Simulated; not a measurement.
# TaCrB4: from a guess to a relaxed structure, part 2 of 3

Where does this trial cell of TaCrB4 go when cell and atoms are let free?

DFT PBE, scalar-relativistic, plane waves, PAW. Earlier steps stand in the parts before.

## (4) Full relaxation

The end of the coarse run is made exact in the group found at a tolerance of 0.06 Å and reduced to its primitive cell. The moments had died out, so spin is switched off.

Contents of input.yaml:

```yaml
crystal:
  lattice:
    - [4.0057160439, 0.0, 0.0]
    - [-2.002858022, 3.4690518544, 0.0]
    - [0.0, 0.0, 4.2663961183]
  atoms:
    - { symbol: Ta, position: [0.3333333333, 0.6666666667, 0.0] }
    - { symbol: Cr, position: [0.0, 0.0, 0.5] }
    - { symbol: B, position: [0.6666666667, 0.3333333333, 0.0] }
    - { symbol: B, position: [0.5084723572, 0.0169447144, 0.5] }
    - { symbol: B, position: [0.9830552856, 0.4915276428, 0.5] }
    - { symbol: B, position: [0.5084723572, 0.4915276428, 0.5] }
basis:
  ecutwfc: 420
kpoints:
  mp_grid: { grid: [12, 12, 10] }
hamiltonian:
  xc: pbe
scf:
  occupations: { method: gaussian, width: 0.1 }
output:
  forces: true
  stress: true
  eigenvalues: true
  write_density: true
  write_potential: true
  elf: true
  volumetric_format: npy
relax:
  adjacent_minimum: "off"
  f_tol: 0.01
  max_steps: 80
  cell: { stress_tol: 0.05 }
```

The run is started by

```sh
$ dft run input.yaml --threads 4 --pin off --max-ram 8192MiB --backend cpu --events-out ev --progress --plain --runs-dir out
```

Output:

```text
Warning: RAYON_NUM_THREADS=4 ignored (pool sized by the plan → 4); use --threads N
Engine: dft, aarch64-unknown-linux-gnu
Pseudopotentials: kind: paw
Pseudopotential: Ta, paw, valence charge 13, recommended cutoff 420 eV (normal), Ta.paw
Pseudopotential: Cr, paw, valence charge 14, recommended cutoff 420 eV (normal), Cr.paw
Pseudopotential: B, paw, valence charge 3, recommended cutoff 420 eV (normal), B.paw
Functional definition: PBE
  parameter kappa = 0.804
  parameter beta = 0.06672455060314922
  exchange = pbe_x(kappa = kappa, mu = beta*pi^2/3)
  correlation = pbe_c(beta = beta)
Crystal: 6 atoms, lattice volume = 59.286 Å³
Basis set: ecut = 420 eV, 1155 PW (Γ), exchange–correlation on 54×54×60 points (8 copies of the dense FFT grid, shifted against one another)
Bands: 26, of which v1, the nominal top of the filled ones, is band 20 counted from 1 (19 counted from 0)
Symmetry: 12 space group operations
Space group: P-6m2 (ITA 187), of the structure as read, at distance tolerance 3.9e-5 Å
k-points: 114 of 1440 (time reversal used)
Non-local potential: Ta, projectors of the file, l = 0: 3, l = 1: 2, l = 2: 2, l = 3: 1
Non-local potential: Cr, projectors of the file, l = 0: 3, l = 1: 2, l = 2: 3, l = 3: 1
Non-local potential: B, projectors of the file, l = 0: 2, l = 1: 2, l = 2: 1
PAW form: soft (Blöchl's): semilocal exchange-correlation on the pseudo side does not see the compensation charge
PAW one-centre angular grid: Ta, 590 points (default); XC on 64 Gauss nodes
PAW one-centre angular grid: Cr, 590 points (default); XC on 64 Gauss nodes
PAW one-centre angular grid: B, 110 points (default); XC on 64 Gauss nodes
Initial density: superposition of atomic densities (neutral atoms: chi_scale 0, normalization atom), corrected by the library's trained network
Initial wavefunctions: pseudopotential atomic-orbital guess
Functional: x = pbe(κ = 0.804, μ = 0.2195149727645171), c = pbe(β = 0.06672455060314922)
SCF iter   1: F=—  HF=-13931.609109 eV  |F-HF|=—  |Δ(HF+E_count)|=         —  Δρ=1.19e-2  dr2=1.68e-1  ethr=1.77e-3  ⟨swp⟩=5.9  Hψ=12806  notcnv=0
preconditioner: auto → Kerker (q_TF=auto, 2.544 Å⁻¹)  [metal: Δε(μ)=0.011 eV  Ē_g=7.072 eV  σ=0.100 eV  W_gap=0.06  n_scr=20 (ndim 8)  ℏωp=23.1 eV  f_vac=0.000  D(μ)=2.97/eV (n_scr^D=22)]
SCF iter   2: F=—  HF=-13931.597669 eV  |F-HF|=—  |Δ(HF+E_count)|=   1.14e-2  Δρ=6.18e-3  dr2=4.95e-2  ethr=4.30e-4  ⟨swp⟩=1.0  Hψ=3876  notcnv=0  defer=1
SCF iter   3: F=—  HF=-13931.591697 eV  |F-HF|=—  |Δ(HF+E_count)|=   5.97e-3  Δρ=1.00e-3  dr2=1.02e-3  ethr=1.27e-4  ⟨swp⟩=2.4  Hψ=3920  notcnv=0  defer=1
SCF iter   4: F=—  HF=-13931.591588 eV  |F-HF|=—  |Δ(HF+E_count)|=   1.10e-4  Δρ=3.12e-4  dr2=7.37e-5  ethr=2.61e-6  ⟨swp⟩=1.8  Hψ=3453  notcnv=0  defer=1
SCF iter   5: F=—  HF=-13931.591581 eV  |F-HF|=—  |Δ(HF+E_count)|=   7.08e-6  Δρ=7.42e-5  dr2=6.16e-6  ethr=1.89e-7  ⟨swp⟩=2.3  Hψ=3953  notcnv=0  defer=1
SCF iter   6: F=—  HF=-13931.591580 eV  |F-HF|=—  |Δ(HF+E_count)|=   7.28e-7  Δρ=2.03e-5  dr2=2.98e-7  ethr=1.58e-8  ⟨swp⟩=2.2  Hψ=3675  notcnv=0  defer=1
SCF iter   7: F=-13931.591580 eV  HF=-13931.591580 eV  |F-HF|=4.54e-9  |Δ(HF+E_count)|=   1.12e-8  Δρ=4.71e-6  dr2=1.28e-8  ethr=2.56e-10  ⟨swp⟩=13.0  Hψ=20219  notcnv=0
SCF 1 converged in 7 iterations: F = -13931.591580 eV  dr2 = 1.28e-8
relax step   1: F+E_penalty+E_count = -13931.59157983 eV  Δ(F+E_penalty+E_count) = +0.000e0 eV  max|allowed force component| = 3.214e-2 eV/Å  Δτ_max = 0.0000 Å  P = +0.034 GPa  Ω = 59.286 Å³  (7 SCF iters, dr2 threshold 1.00e-7 eV, accepted)
Crystal: 6 atoms, lattice volume = 59.266 Å³
Initial density: handed on by an earlier stage of this run
Initial wavefunctions: those handed on with the density
iter 1 solved again at ethr=9.87e-8 eV; its pass at ethr=3.10e-3 eV (dr2=3.85e-5 eV) is discarded
SCF iter   1: F=—  HF=-13931.591673 eV  |F-HF|=—  |Δ(HF+E_count)|=         —  Δρ=1.99e-4  dr2=3.98e-5  ethr=9.87e-8  ⟨swp⟩=2.0  Hψ=14604  notcnv=0
preconditioner: auto → Kerker (q_TF=auto, 2.544 Å⁻¹)  [metal: Δε(μ)=0.006 eV  Ē_g=7.046 eV  σ=0.100 eV  W_gap=0.03  n_scr=20 (ndim 8)  ℏωp=23.1 eV  f_vac=0.000  D(μ)=3.50/eV (n_scr^D=28)]
SCF iter   2: F=—  HF=-13931.591673 eV  |F-HF|=—  |Δ(HF+E_count)|=   6.02e-7  Δρ=1.07e-4  dr2=1.21e-5  ethr=9.87e-8  ⟨swp⟩=1.0  Hψ=2964  notcnv=0
SCF iter   3: F=—  HF=-13931.591670 eV  |F-HF|=—  |Δ(HF+E_count)|=   3.06e-6  Δρ=1.31e-5  dr2=1.78e-7  ethr=3.10e-8  ⟨swp⟩=2.0  Hψ=4005  notcnv=0
iter 4 did not close the SCF: its close was put off for the readings that it lacked (scf_convergence_deferred on its scf_iter line)
SCF iter   4: F=-13931.591670 eV  HF=-13931.591670 eV  |F-HF|=6.45e-9  |Δ(HF+E_count)|=   3.71e-8  Δρ=4.25e-6  dr2=1.02e-8  ethr=4.57e-10  ⟨swp⟩=2.0  Hψ=4039  notcnv=0
iter 5 did not close the SCF: its close was put off for the readings that it lacked (scf_convergence_deferred on its scf_iter line)
SCF iter   5: F=-13931.591670 eV  HF=-13931.591670 eV  |F-HF|=3.73e-10  |Δ(HF+E_count)|=   1.08e-9  Δρ=9.74e-7  dr2=8.67e-10  ethr=2.61e-11  ⟨swp⟩=2.4  Hψ=4074  notcnv=0
SCF iter   6: F=-13931.591670 eV  HF=-13931.591670 eV  |F-HF|=2.36e-11  |Δ(HF+E_count)|=  1.56e-10  Δρ=2.76e-7  dr2=7.89e-11  ethr=2.22e-12  ⟨swp⟩=5.1  Hψ=14723  notcnv=0
SCF 2 converged in 6 iterations: F = -13931.591670 eV  dr2 = 7.89e-11
relax step   2: F+E_penalty+E_count = -13931.59166954 eV  Δ(F+E_penalty+E_count) = -8.971e-5 eV  max|allowed force component| = 2.342e-2 eV/Å  Δτ_max = 0.0005 Å  P = +0.067 GPa  Ω = 59.266 Å³  energy of the carried Pulay correction = +2.424e-5 eV  (6 SCF iters, dr2 threshold 6.45e-8 eV, accepted)
Crystal: 6 atoms, lattice volume = 59.297 Å³
iter 1 solved again at ethr=3.94e-7 eV; its pass at ethr=3.10e-3 eV (dr2=1.54e-4 eV) is discarded
SCF iter   1: F=—  HF=-13931.591748 eV  |F-HF|=—  |Δ(HF+E_count)|=         —  Δρ=4.06e-4  dr2=1.54e-4  ethr=3.94e-7  ⟨swp⟩=1.5  Hψ=12707  notcnv=0
preconditioner: auto → Kerker (q_TF=auto, 2.544 Å⁻¹)  [metal: Δε(μ)=0.004 eV  Ē_g=7.043 eV  σ=0.100 eV  W_gap=0.02  n_scr=20 (ndim 8)  ℏωp=23.1 eV  f_vac=0.000  D(μ)=3.49/eV (n_scr^D=28)]
SCF iter   2: F=—  HF=-13931.591726 eV  |F-HF|=—  |Δ(HF+E_count)|=   2.21e-5  Δρ=2.07e-4  dr2=4.38e-5  ethr=3.94e-7  ⟨swp⟩=1.0  Hψ=2964  notcnv=0
SCF iter   3: F=—  HF=-13931.591717 eV  |F-HF|=—  |Δ(HF+E_count)|=   8.88e-6  Δρ=2.59e-5  dr2=7.18e-7  ethr=1.12e-7  ⟨swp⟩=2.0  Hψ=4079  notcnv=0
SCF iter   4: F=—  HF=-13931.591715 eV  |F-HF|=—  |Δ(HF+E_count)|=   2.02e-6  Δρ=8.22e-6  dr2=4.00e-8  ethr=1.84e-9  ⟨swp⟩=2.0  Hψ=4166  notcnv=0
iter 5 did not close the SCF: its close was put off for the readings that it lacked (scf_convergence_deferred on its scf_iter line)
SCF iter   5: F=-13931.591715 eV  HF=-13931.591715 eV  |F-HF|=7.62e-10  |Δ(HF+E_count)|=   3.30e-9  Δρ=1.63e-6  dr2=2.34e-9  ethr=1.02e-10  ⟨swp⟩=2.5  Hψ=4441  notcnv=0
SCF iter   6: F=-13931.591715 eV  HF=-13931.591715 eV  |F-HF|=8.55e-11  |Δ(HF+E_count)|=  2.82e-10  Δρ=4.29e-7  dr2=1.78e-10  ethr=5.99e-12  ⟨swp⟩=5.3  Hψ=15352  notcnv=0
SCF 3 converged in 6 iterations: F = -13931.591715 eV  dr2 = 1.78e-10
relax step   3: F+E_penalty+E_count = -13931.59171474 eV  Δ(F+E_penalty+E_count) = -4.519e-5 eV  max|allowed force component| = 8.260e-3 eV/Å  Δτ_max = 0.0017 Å  P = -0.058 GPa  Ω = 59.297 Å³  energy of the carried Pulay correction = -1.290e-5 eV  (6 SCF iters, dr2 threshold 3.43e-8 eV, accepted)
Crystal: 6 atoms, lattice volume = 59.289 Å³
iter 1 solved again at ethr=1.00e-7 eV; its pass at ethr=3.10e-3 eV (dr2=3.90e-5 eV) is discarded
SCF iter   1: F=—  HF=-13931.591762 eV  |F-HF|=—  |Δ(HF+E_count)|=         —  Δρ=2.16e-4  dr2=4.03e-5  ethr=1.00e-7  ⟨swp⟩=2.0  Hψ=14591  notcnv=0
preconditioner: auto → Kerker (q_TF=auto, 2.544 Å⁻¹)  [metal: Δε(μ)=0.001 eV  Ē_g=7.046 eV  σ=0.100 eV  W_gap=0.01  n_scr=20 (ndim 8)  ℏωp=23.1 eV  f_vac=0.000  D(μ)=3.48/eV (n_scr^D=28)]
SCF iter   2: F=—  HF=-13931.591762 eV  |F-HF|=—  |Δ(HF+E_count)|=   5.11e-7  Δρ=1.26e-4  dr2=1.44e-5  ethr=1.00e-7  ⟨swp⟩=1.1  Hψ=2978  notcnv=0
SCF iter   3: F=—  HF=-13931.591753 eV  |F-HF|=—  |Δ(HF+E_count)|=   8.80e-6  Δρ=9.45e-6  dr2=4.94e-8  ethr=3.68e-8  ⟨swp⟩=2.0  Hψ=4108  notcnv=0
iter 4 did not close the SCF: its close was put off for the readings that it lacked (scf_convergence_deferred on its scf_iter line)
SCF iter   4: F=-13931.591753 eV  HF=-13931.591753 eV  |F-HF|=5.38e-10  |Δ(HF+E_count)|=   5.20e-9  Δρ=2.49e-6  dr2=2.16e-9  ethr=1.27e-10  ⟨swp⟩=2.0  Hψ=4242  notcnv=0
iter 5 did not close the SCF: its close was put off for the readings that it lacked (scf_convergence_deferred on its scf_iter line)
SCF iter   5: F=-13931.591753 eV  HF=-13931.591753 eV  |F-HF|=1.73e-10  |Δ(HF+E_count)|=  1.64e-11  Δρ=6.21e-7  dr2=2.22e-10  ethr=5.53e-12  ⟨swp⟩=2.2  Hψ=4845  notcnv=0
SCF iter   6: F=-13931.591753 eV  HF=-13931.591753 eV  |F-HF|=7.28e-12  |Δ(HF+E_count)|=  1.46e-11  Δρ=1.43e-7  dr2=1.49e-11  ethr=1.00e-12  ⟨swp⟩=5.1  Hψ=13570  notcnv=0
SCF 4 converged in 6 iterations: F = -13931.591753 eV  dr2 = 1.49e-11
relax step   4: F+E_penalty+E_count = -13931.59175341 eV  Δ(F+E_penalty+E_count) = -3.867e-5 eV  max|allowed force component| = 9.323e-5 eV/Å  Δτ_max = 0.0013 Å  P = +0.003 GPa  Ω = 59.289 Å³  energy of the carried Pulay correction = -3.390e-6 eV  (6 SCF iters, accepted)
Crystal: 6 atoms, lattice volume = 59.296 Å³
iter 1 solved again at ethr=1.48e-8 eV; its pass at ethr=3.10e-3 eV (dr2=5.77e-6 eV) is discarded
SCF iter   1: F=—  HF=-13931.591744 eV  |F-HF|=—  |Δ(HF+E_count)|=         —  Δρ=8.39e-5  dr2=5.84e-6  ethr=1.48e-8  ⟨swp⟩=2.0  Hψ=14611  notcnv=0
preconditioner: auto → Kerker (q_TF=auto, 2.544 Å⁻¹)  [metal: Δε(μ)=0.002 eV  Ē_g=7.046 eV  σ=0.100 eV  W_gap=0.01  n_scr=20 (ndim 8)  ℏωp=23.1 eV  f_vac=0.000  D(μ)=3.47/eV (n_scr^D=28)]
SCF iter   2: F=—  HF=-13931.591749 eV  |F-HF|=—  |Δ(HF+E_count)|=   4.98e-6  Δρ=4.49e-5  dr2=1.71e-6  ethr=1.48e-8  ⟨swp⟩=1.0  Hψ=2964  notcnv=0
SCF iter   3: F=—  HF=-13931.591749 eV  |F-HF|=—  |Δ(HF+E_count)|=   4.41e-7  Δρ=6.48e-6  dr2=3.88e-8  ethr=4.40e-9  ⟨swp⟩=2.0  Hψ=3995  notcnv=0
iter 4 did not close the SCF: its close was put off for the readings that it lacked (scf_convergence_deferred on its scf_iter line)
SCF iter   4: F=-13931.591749 eV  HF=-13931.591749 eV  |F-HF|=8.06e-10  |Δ(HF+E_count)|=   7.06e-9  Δρ=1.79e-6  dr2=1.91e-9  ethr=9.94e-11  ⟨swp⟩=2.1  Hψ=3914  notcnv=0
iter 5 did not close the SCF: its close was put off for the readings that it lacked (scf_convergence_deferred on its scf_iter line)
SCF iter   5: F=-13931.591749 eV  HF=-13931.591749 eV  |F-HF|=8.73e-11  |Δ(HF+E_count)|=  2.44e-10  Δρ=4.72e-7  dr2=2.03e-10  ethr=4.90e-12  ⟨swp⟩=2.3  Hψ=4001  notcnv=0
SCF iter   6: F=-13931.591749 eV  HF=-13931.591749 eV  |F-HF|=9.09e-12  |Δ(HF+E_count)|=  3.09e-11  Δρ=1.22e-7  dr2=1.23e-11  ethr=1.00e-12  ⟨swp⟩=5.0  Hψ=13609  notcnv=0
SCF 5 converged in 6 iterations: F = -13931.591749 eV  dr2 = 1.23e-11
relax step   5: F+E_penalty+E_count = -13931.59174858 eV  Δ(F+E_penalty+E_count) = +4.828e-6 eV  max|allowed force component| = 2.926e-5 eV/Å  Δτ_max = 0.0003 Å  P = +0.001 GPa  Ω = 59.296 Å³  energy of the carried Pulay correction = -1.186e-5 eV  (6 SCF iters, accepted)
Initial wavefunctions: pseudopotential atomic-orbital guess (no wavefunctions were taken with the density)
iter 1 solved again at ethr=8.45e-8 eV; its pass at ethr=3.10e-3 eV (dr2=3.30e-5 eV) is discarded
SCF iter   1: F=—  HF=-13931.591755 eV  |F-HF|=—  |Δ(HF+E_count)|=         —  Δρ=7.66e-7  dr2=2.19e-10  ethr=8.45e-8  ⟨swp⟩=3.6  Hψ=20529  notcnv=0
eigensolver tolerance schedule: the retry pair's looser diagonalisation over-reported the residual by 150145.86 of it (diagonalisation noise at an unbounded share of the residual, at the tolerance the schedule requests for it); recorded, not acted on — ethr = c·dr2/N_el stays at c = 1.0e-1
SCF iter   2: F=—  HF=-13931.591760 eV  |F-HF|=—  |Δ(HF+E_count)|=   4.87e-6  Δρ=4.30e-7  dr2=2.52e-11  ethr=1.00e-12  ⟨swp⟩=3.9  Hψ=8075  notcnv=0
iter 3 did not close the SCF: its close was put off for the readings that it lacked (scf_convergence_deferred on its scf_iter line)
SCF iter   3: F=-13931.591760 eV  HF=-13931.591760 eV  |F-HF|=9.09e-12  |Δ(HF+E_count)|=  2.18e-11  Δρ=2.72e-7  dr2=9.28e-12  ethr=1.00e-12  ⟨swp⟩=1.0  Hψ=2964  notcnv=0
iter 4 did not close the SCF: its close was put off for the readings that it lacked (scf_convergence_deferred on its scf_iter line)
SCF iter   4: F=-13931.591760 eV  HF=-13931.591760 eV  |F-HF|=3.64e-12  |Δ(HF+E_count)|=  1.27e-11  Δρ=3.37e-8  dr2=2.70e-13  ethr=1.00e-12  ⟨swp⟩=1.0  Hψ=2964  notcnv=0
iter 5 did not close the SCF: its close was put off for the readings that it lacked (scf_convergence_deferred on its scf_iter line)
SCF iter   5: F=-13931.591760 eV  HF=-13931.591760 eV  |F-HF|=1.09e-11  |Δ(HF+E_count)|=  5.46e-12  Δρ=6.57e-9  dr2=3.17e-14  ethr=1.00e-12  ⟨swp⟩=1.0  Hψ=2964  notcnv=0
iter 6 did not close the SCF: its close was put off for the readings that it lacked (scf_convergence_deferred on its scf_iter line)
SCF iter   6: F=-13931.591760 eV  HF=-13931.591760 eV  |F-HF|=1.27e-11  |Δ(HF+E_count)|=  1.82e-12  Δρ=4.14e-9  dr2=9.69e-15  ethr=1.00e-12  ⟨swp⟩=1.0  Hψ=2964  notcnv=0
SCF iter   7: F=-13931.591760 eV  HF=-13931.591760 eV  |F-HF|=7.28e-12  |Δ(HF+E_count)|=  5.46e-12  Δρ=3.20e-9  dr2=4.10e-15  ethr=1.00e-12  ⟨swp⟩=2.3  Hψ=8081  notcnv=0
SCF 6 converged in 7 iterations: F = -13931.591760 eV  dr2 = 4.10e-15
relax step   6: F+E_penalty+E_count = -13931.59175997 eV  Δ(F+E_penalty+E_count) = -1.139e-5 eV  max|allowed force component| = 2.805e-5 eV/Å  Δτ_max = 0.0000 Å  P = -0.000 GPa  Ω = 59.296 Å³  stress off target by 2.02e-4 GPa  SCF on the basis re-selected at this cell (its energy is not comparable with the rows above)  (7 SCF iters)
basis re-selected at this cell: Δ(F+E_penalty+E_count) = -1.139e-5 eV, ΔP = -0.001 GPa vs the last step (what re-selecting the basis moved, of the pressure what is left beyond the Pulay correction that the steps carried, after the strain that the cell walked since its last selection, with what the two solves' SCF thresholds leave and, on support functions, any second-order correction that the steps lacked; it is no measure of the basis error at this ecutwfc). This SCF's stress stands 2.02e-4 GPa from its target on what of the cell is left free (relax.cell.stress_tol is 5.00e-2 GPa) and its largest allowed force component is 2.80e-5 eV/Å (relax.f_tol is 1.00e-2 eV/Å): within both
SCF converged after 7 iterations
Free energy (F): -13931.591760 eV
Harris-Foulkes:  -13931.591760 eV  (|F-HF|=7.28e-12)
Internal energy: -13931.574424 eV  (E = F + TS)
E sigma→0 (E₀):  -13931.583092 eV
Entropy (-TS):   -0.017336 eV (-2.889 meV/atom)
Fermi energy:    14.205478 eV
--- Per-component energies (eV) ---
  E_band       = -288.394027
  E_kinetic    = 899.945969
  E_local      = -2454.784154  (includes V_loc(G=0)·N_el)
  E_nonlocal   = 142.477793
  E_hartree    = 1011.883800
  E_xc         = -486.468201
  E_vxc        = -534.685233  (∫ρ·V_xc dr)
  E_paw        = -9907.015158  (= ΣΔE_a)
  E_vpaw       = -365.116538  (= ΣTr[D̂ρ^β])
  E_aug_tail   = 0.000537  (compensation charges beyond the density's cutoff)
  E_ewald      = -3137.615009
  E_smearing   = -0.017336  (= −TS)
  E_closure    = 0.000000  (closes the sum)
  Σ components = -13931.591760   (vs F -13931.591760, Δ=0.00e0)
--- Forces (eV/Å), atoms counted from 1 ---
  atom   1  Ta     0.00000000     0.00000000     0.00000000
  atom   2  Cr    -0.00000000    -0.00000000     0.00000000
  atom   3  B     -0.00000000     0.00000000    -0.00000000
  atom   4  B     -0.00000000     0.00002805     0.00000000
  atom   5  B     -0.00002429    -0.00001402    -0.00000000
  atom   6  B      0.00002429    -0.00001402    -0.00000000
  max |Σ_I F_I| component: 2.31e-17 eV/Å
--- Stress (GPa, compression-positive) ---
       -0.000056       0.000000       0.000000
        0.000000      -0.000056      -0.000000
        0.000000      -0.000000      -0.000202
  P = ⅓ Tr σ = -0.0001 GPa (-0.001 kbar)
--- Band table (eV; the first three rows and the last of 114) ---
  k-point 0: bands = ["-57.1425", "-53.3242", "-28.6059", "-28.6059", "-28.5146", "-19.9687", "-19.8502", "-19.8502", "1.0112", "6.7904", "8.9738", "9.0720", "9.3606", "9.3606", "11.1579", "11.1579", "12.8706", "12.8706", "13.6242", "13.6242", "14.2612", "14.2612", "14.7276", "17.9909", "19.2152", "19.2152"]
  k-point 1: bands = ["-57.1425", "-53.3242", "-28.6059", "-28.6059", "-28.5146", "-19.9710", "-19.8502", "-19.8502", "1.0847", "6.7788", "8.0639", "9.3791", "9.3791", "10.0772", "11.0290", "11.0290", "13.0074", "13.0074", "13.3955", "13.3955", "14.5286", "14.5286", "14.7017", "17.8628", "19.1758", "19.1758"]
  k-point 2: bands = ["-57.1425", "-53.3242", "-28.6059", "-28.6059", "-28.5148", "-19.9770", "-19.8501", "-19.8501", "1.2946", "6.4411", "7.6343", "9.4188", "9.4188", "10.8138", "10.8138", "11.0451", "12.7362", "12.7362", "13.5799", "13.5799", "14.5361", "14.9900", "14.9900", "17.6478", "18.8957", "19.0506"]
  k-point 113: bands = ["-57.1427", "-53.3232", "-28.6051", "-28.6039", "-28.5144", "-19.9838", "-19.8828", "-19.8777", "3.7657", "5.3356", "6.6193", "6.6944", "8.8382", "10.8765", "11.1151", "11.5723", "13.2942", "13.4515", "13.5866", "14.2964", "15.2945", "15.5608", "17.0151", "17.6549", "17.9660", "18.0488"]
--- Relaxed structure (5 steps of the walk, 5 accepted, 1 SCFs on fresh bases) ---
  F+E_penalty+E_count = -13931.59175997 eV   max|allowed force component| = 2.805e-5 eV/Å   (the final SCF, on the basis selected at the relaxed cell)
  cell:  # Å, volume = 59.2959 Å³
    - [4.005744451060603, 2.8867492093564822e-11, 2.110402665787383e-33]
    - [-2.0028722255553015, 3.4690764556725986, -1.9547538814220475e-33]
    - [2.2477413882249828e-33, -1.1063102145169836e-33, 4.2670461439020535]
  atoms:
    - { symbol: Ta, position: [0.33333333333333326, 0.6666666666666669, -2.1382117680737565e-50] }
    - { symbol: Cr, position: [1.604415531769395e-21, -1.3022316303463722e-21, 0.5] }
    - { symbol: B, position: [0.6666666666666666, 0.3333333333333333, 2.1382117680737565e-50] }
    - { symbol: B, position: [0.5079177920384376, 0.015835584076874996, 0.5] }
    - { symbol: B, position: [0.9841644159231249, 0.4920822079615626, 0.5] }
    - { symbol: B, position: [0.5079177920384373, 0.4920822079615625, 0.5] }
```

Run time: 25 s. Hardware: 4 threads of Arm Neoverse V2, shared host; peak memory 0.55 GiB.

The steps of the relaxation:

```csv
step,energy from step 1 (eV/cell),largest force component (eV/Å),pressure (GPa),volume (Å³)
1,0.0000,0.0321,0.03,59.29
2,-0.0001,0.0234,0.07,59.27
3,-0.0001,0.0083,-0.06,59.30
4,-0.0002,0.0001,0.00,59.29
5,-0.0002,0.0000,0.00,59.30
6,-0.0002,0.0000,0.00,59.30
```

Step 1 is the start. Step 6 repeats the geometry before it on a plane-wave basis chosen anew for that cell, so its energy need not be comparable with the rows above.

|  | before | after | change |
| --- | --- | --- | --- |
| a (Å) | 4.006 | 4.006 | 0.0 % |
| b (Å) | 4.006 | 4.006 | 0.0 % |
| c (Å) | 4.266 | 4.267 | 0.0 % |
| volume (Å³/atom) | 9.88 | 9.88 | 0.0 % |
| shortest distance (Å) | 1.901 | 1.908 | +0.4 % |
| space group (0.01 Å) | P-6m2 | P-6m2 | same |

The run keeps the 12 symmetry operations of the start, so it could not have lowered the symmetry.

Density in a lattice plane of the grid's cell (edges 4.01 and 4.01 Å, at 0.500 of the third edge), which holds Cr and B.

Ten even steps from '0' (0.31 e/Å³) to '9' (22.73 e/Å³):
```
853100000000000000001368
421000000000000000001345
100000000000000000001222
000000000000000000000000
000000000000000000000000
000000000000000000000000
000000000000000000000000
000000000000000000000000
000000000000000000000000
000000000000000000000000
000000000000000000000000
000000000000000000000000
000000000000000000000000
000000000000000000000000
000000000000000000000000
000000000000000000000000
122210000000000000000000
454310000000000000000012
886310000000000000000135
985210000000000000001258
```
Columns run along the first of these edges and rows up along the second, over one cell in 24 and 20 even steps from the bottom left corner. Atoms in the plane (fractional): Cr at (0.00, 1.00), B at (0.51, 0.02), B at (0.98, 0.49), B at (0.51, 0.49).

ELF in the same plane.

Ten even steps from '0' (0.00) to '9' (0.95):
```
998532467410024664236899
875323576421246652236889
642235676434566642235677
322356665445666542223444
345666654445666654322223
666666543345667766544445
665555433445555677766677
322344444443223578888775
001245555431001368888642
002456666410001478876410
024666666410002577764200
356666676532234666664222
666545567665566666666556
643223467777777667777777
322222346788877677888764
334432235788766678887532
677653235787533468864334
898864236774201367743357
999863347741001477533589
999753357520002575335799
```
Columns run along the first of these edges and rows up along the second, over one cell in 24 and 20 even steps from the bottom left corner. Atoms in the plane (fractional): Cr at (0.00, 1.00), B at (0.51, 0.02), B at (0.98, 0.49), B at (0.51, 0.49).

Both are smooth fields of the valence electrons: close to the nuclei they are not physical.

Maxima of ELF outside the ion cores: 0.85 in the shell around B, 0.7 Å from B; 0.84 on the B–Ta line, 0.8 Å from B; 0.81 on the B–B line, 1.0 Å from B.

(Continued in part 3 of 3.)
